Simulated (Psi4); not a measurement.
**wB97M-V/def2-SVP (core potential) run of CH3ClFIn (SMILES [CH3][In]([F])[Cl])**

What is the vertical ionisation energy of CH3ClFIn at wB97M-V/def2-SVP (core potential)? 

The calculation is run with Psi4 1.11.

6 further runs of the same task are left out: 5 that didn't finish, 1 set aside as unsound or not needed. Runs told in other sessions of the task aren't counted.

## (1) The molecule

CH3ClFIn has 7 atoms, charge 0, and is taken as a singlet. As SMILES, `[CH3][In]([F])[Cl]`. Geometry: relaxed at PBE0-D4/def2-TZVP.

Bond lengths: C1–In2 2.122 Å, In2–F3 1.947 Å, In2–Cl4 2.316 Å, C1–H5 1.089 Å, C1–H6 1.090 Å, C1–H7 1.088 Å. Angles: C1–In2–F3 121.8°, C1–In2–Cl4 129.4°, F3–In2–Cl4 108.8°, In2–C1–H5 109.1°, In2–C1–H6 108.9°, In2–C1–H7 109.1°, H5–C1–H6 109.2°, H5–C1–H7 110.4°, H6–C1–H7 110.2°.

## (2) The energy at wB97M-V/def2-SVP (core potential)

File ch3clfin.dat:

```
memory 2200 MB

molecule {
  C     -0.73850497     1.79788543     0.80747997
  In     0.73888291    -1.59889727    -0.72622175
  F      4.35770844    -2.12688675    -1.13478054
  Cl    -1.37647651    -5.15649568    -2.14578401
  H     -2.10307620     2.59459397    -0.51173783
  H     -1.68431289     1.37137425     2.58609020
  H      0.80559025     3.11880400     1.12476499
  units bohr
  symmetry c1
  no_reorient
  no_com
}

set globals {
  basis def2-SVP
  puream true
  e_convergence 1e-09
  d_convergence 1e-08
  scf_type pk
  dft_radial_points 99
  dft_spherical_points 590
}

e = energy('wb97m-v')
```

Launch:

```
psi4 ch3clfin.dat ch3clfin.out -n 1
```

ch3clfin.out:

```text
[...]
    !!!  WARNING: ECP capability is in beta. Please check occupations closely.  !!!
[...]
  Running in c1 symmetry.
[...]
  Nuclear repulsion =  240.938697026497664
[...]
  Multiplicity = 1
[...]
  Nalpha       = 28
  Nbeta        = 28
[...]
    Number of basis functions: 87
[...]
   @RKS iter   1:  -789.53173717599941   -1.49992e+00   8.18389e-03 DIIS/ADIIS
[...]
   @RKS iter  12:  -789.78122947207828   -6.59384e-12   4.17923e-09 DIIS
[...]
    Orbital Energies [Eh]
    ---------------------
    Doubly Occupied:
       1A   -101.819521     2A    -24.834350     3A    -10.387664
       4A     -9.619459     5A     -7.328880     6A     -7.323784
       7A     -7.323162     8A     -4.853799     9A     -3.254631
      10A     -3.245798    11A     -3.243064    12A     -1.200253
      13A     -0.945990    14A     -0.921283    15A     -0.915827
      16A     -0.913807    17A     -0.908303    18A     -0.875535
      19A     -0.816230    20A     -0.542395    21A     -0.534687
      22A     -0.533291    23A     -0.466961    24A     -0.460688
      25A     -0.454660    26A     -0.413533    27A     -0.409451
      28A     -0.396020
[...]
  @RKS Final Energy:  -789.78122947207828
   => Energetics <=
    Nuclear Repulsion Energy =            240.9386970264976640
    One-Electron Energy =               -1643.4568443333009782
    Two-Electron Energy =                 658.1343978243777428
    DFT Exchange-Correlation Energy =     -45.6208927505170294
    Empirical Dispersion Energy =           0.0000000000000000
    VV10 Nonlocal Energy =                  0.2234127608642260
    Total Energy =                       -789.7812294720782802
[...]
 Multipole Moments:
 ------------------------------------------------------------------------------------
     Multipole            Electronic (a.u.)      Nuclear  (a.u.)        Total (a.u.)
 ------------------------------------------------------------------------------------
 L = 1.  Multiply by 2.5417464519 to convert [e a0] to [Debye]
 Dipole X            :        -24.7050899           23.9229877           -0.7821022
 Dipole Y            :        123.7179559         -122.5071652            1.2107907
 Dipole Z            :         54.4587528          -53.8980126            0.5607402
 Magnitude           :                                                    1.5466505
[...]
```

It took 2 min on 1 thread of AMD EPYC 7R32 (Zen 2), shared host; peak memory 1.3 GiB.

## (3) The doublet cation at the same level

File calc.dat:

```
memory 2200 MB

molecule molecule1 {
  1 2
  C     -0.390800     0.951400     0.427300
  In     0.391000    -0.846100    -0.384300
  F      2.306000    -1.125500    -0.600500
  Cl    -0.728400    -2.728700    -1.135500
  H     -1.112900     1.373000    -0.270800
  H     -0.891300     0.725700     1.368500
  H      0.426300     1.650400     0.595200
  symmetry c1
}

set {
  reference uks
  puream true
  e_convergence 1e-09
  d_convergence 1e-08
  scf_type pk
  dft_radial_points 99
  dft_spherical_points 590
  maxiter 100
}

e = energy("wb97m-v/def2-SVP")
```

Launch:

```
psi4 -i calc.dat -o calc.out -n 1
```

calc.out:

```text
[...]
    !!!  WARNING: ECP capability is in beta. Please check occupations closely.  !!!
[...]
  Running in c1 symmetry.
[...]
  Nuclear repulsion =  240.938696889581763
[...]
  Multiplicity = 2
[...]
  Nalpha       = 28
  Nbeta        = 27
[...]
    Number of basis functions: 87
[...]
   @UKS iter   1:  -789.10738309340218   -1.03163e+00   7.94929e-03 ADIIS/DIIS
[...]
   @UKS iter  26:  -789.37391322018937   -2.01226e-11   7.82317e-09 DIIS
[...]
   @S^2 Observed:                7.697647340E-01
[...]
    Orbital Energies [Eh]
    ---------------------
    Alpha Occupied:
       1A   -102.103192     2A    -25.054629     3A    -10.630515
       4A     -9.901241     5A     -7.616862     6A     -7.605478
       7A     -7.602463     8A     -5.096611     9A     -3.493829
      10A     -3.491404    11A     -3.486262    12A     -1.414981
      13A     -1.204018    14A     -1.167955    15A     -1.156946
      16A     -1.152061    17A     -1.146616    18A     -1.130365
      19A     -1.049059    20A     -0.774766    21A     -0.759828
      22A     -0.757093    23A     -0.697672    24A     -0.689447
      25A     -0.671665    26A     -0.658070    27A     -0.658046
      28A     -0.650456
    Alpha Virtual:
[...]
  @UKS Final Energy:  -789.37391322018937
   => Energetics <=
    Nuclear Repulsion Energy =            240.9386968895817631
    One-Electron Energy =               -1629.8891478034611282
    Two-Electron Energy =                 644.7831122533712005
    DFT Exchange-Correlation Energy =     -45.4274909902809796
    Empirical Dispersion Energy =           0.0000000000000000
    VV10 Nonlocal Energy =                  0.2209164305998107
    Total Energy =                       -789.3739132201893653
  UHF NO Occupations:
  HONO-2 :   26  A 1.9992047
  HONO-1 :   27  A 1.9912562
[...]
 Multipole Moments:
 ------------------------------------------------------------------------------------
     Multipole            Electronic (a.u.)      Nuclear  (a.u.)        Total (a.u.)
 ------------------------------------------------------------------------------------
 L = 1.  Multiply by 2.5417464519 to convert [e a0] to [Debye]
 Dipole X            :          7.2865871           -8.8707144           -1.5841273
 Dipole Y            :          9.4835800           -8.0893704            1.3942097
 Dipole Z            :          3.6850799           -3.0043028            0.6807771
 Magnitude           :                                                    2.2173717
[...]
```

Run time: 4.6 min. Hardware: 1 thread of AMD EPYC 7R32 (Zen 2), shared host; peak memory 1.3 GiB.

## (4) What came out

At wB97M-V/def2-SVP (core potential):

| quantity | value |
| --- | --- |
| singlet CH3ClFIn: total energy | -789.78123 Eh |
| singlet CH3ClFIn: dipole moment | 3.93 D |
| singlet CH3ClFIn: HOMO energy | -10.78 eV |
| singlet CH3ClFIn: LUMO energy | 0.41 eV |
| singlet CH3ClFIn: HOMO–LUMO gap | 11.19 eV |
| doublet cation: total energy | -789.37391 Eh |
| doublet cation: HOMO energy (highest over α and β) | -16.74 eV |
| doublet cation: LUMO energy (lowest over α and β) | -11.36 eV |
| doublet cation: ⟨S²⟩ | 0.770 |
| vertical ionisation energy (to the doublet cation) | 11.084 eV |

What this shows: The vertical ionisation energy comes to 11.08 eV (256 kcal/mol). The negative HOMO energy of the first species, 10.78 eV, lies 0.31 eV below that difference.
